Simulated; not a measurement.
Crystal: PaCl4.

```
CELL_PARAMETERS angstrom
-4.18850 4.18850 3.74050
4.18850 -4.18850 3.74050
4.18850 4.18850 -3.74050
ATOMIC_POSITIONS crystal
Pa 0.75000 0.25000 0.50000
Pa 0.00000 0.00000 0.00000
Cl 0.08000 0.38700 0.30700
Cl 0.13700 0.33000 0.80700
Cl 0.08000 0.77300 0.69300
Cl 0.52300 0.33000 0.19300
Cl 0.67000 0.47700 0.80700
Cl 0.61300 0.92000 0.69300
Cl 0.67000 0.86300 0.19300
Cl 0.22700 0.92000 0.30700
```

| Quantity | Value |
| --- | --- |
| Program | unnamed code |
| Task | relaxation of cell and atoms |
| Functional | RPBE |
| Potentials or basis | NC with PseudoDojo standard (PBE files) |
| Cutoff | 1120 eV |
| Density cutoff | 4480 eV |
| k mesh | 5 × 5 × 5 |
| Occupations | gaussian, width 0.02 eV |
| Spin | collinear spin, antiferromagnetic start |
| Starting moments | [0.5, -0.5, 0.0, 0.0, 0.0, 0.0, 0.0, 0.0, 0.0, 0.0] μB |

At the start: volume 26.25 Å³/atom.

Problem. How do energy, volume and symmetry change on relaxing?

Solution. It ends after 8 steps and the volume is 29.72 Å³/atom (+13.2 %); space group I4_1/amd (No. 141, to 0.05 Å); moment 0.00 μB per cell.

Step by step:
```
step  energy change (eV)  largest force (eV/Å)  volume (Å³)
   1              0.0000                0.2343       262.49
   2             -0.3165                0.0067       295.73
   3             -0.3589                0.0350       293.34
   4             -0.3747                0.0023       294.19
   5             -0.3757                0.0018       296.64
   6             -0.3808                0.0016       296.64
   7             -0.3809                0.0002       297.25
   8             -0.3809                0.0002       297.25
```

Final structure:
```xyz
10
Lattice="-4.2643 4.2643 4.0866 4.2643 -4.2643 4.0866 4.2643 4.2643 -4.0866" Properties=species:S:1:pos:R:3 pbc="T T T"
Pa    0.0000    4.2643    2.0433
Pa    0.0000    0.0000    0.0000
Cl    2.6476    0.0000    0.4916
Cl    4.2643    2.6475   -1.5517
Cl    5.8811    0.0000    0.4916
Cl    0.0000    1.6168    2.5349
Cl    2.6475    4.2643    1.5517
Cl    4.2643    1.6168    3.5950
Cl    1.6168    0.0000    5.6382
Cl    4.2643   -1.6168    3.5950
```

Caveat: the potentials were made for another functional, which shifts forces and pressure; the plane-wave basis is chosen anew once the cell has moved, so the energies of steps on either side of that aren't comparable; the volume moved by +13 % from the deposited cell, more than functionals usually miss.

The RPBE cell relaxation behind this (10 atoms in its input) needed 11 min of wall time on 4 threads of Arm Neoverse V1, with a peak memory of 3.2 GiB. Command: `dft run input.yaml --threads 4 --pin off --max-ram 10240MiB --backend cpu --events-out ev --progress --plain --runs-dir out`. The host was shared, so the time is rough. The program was a development build.
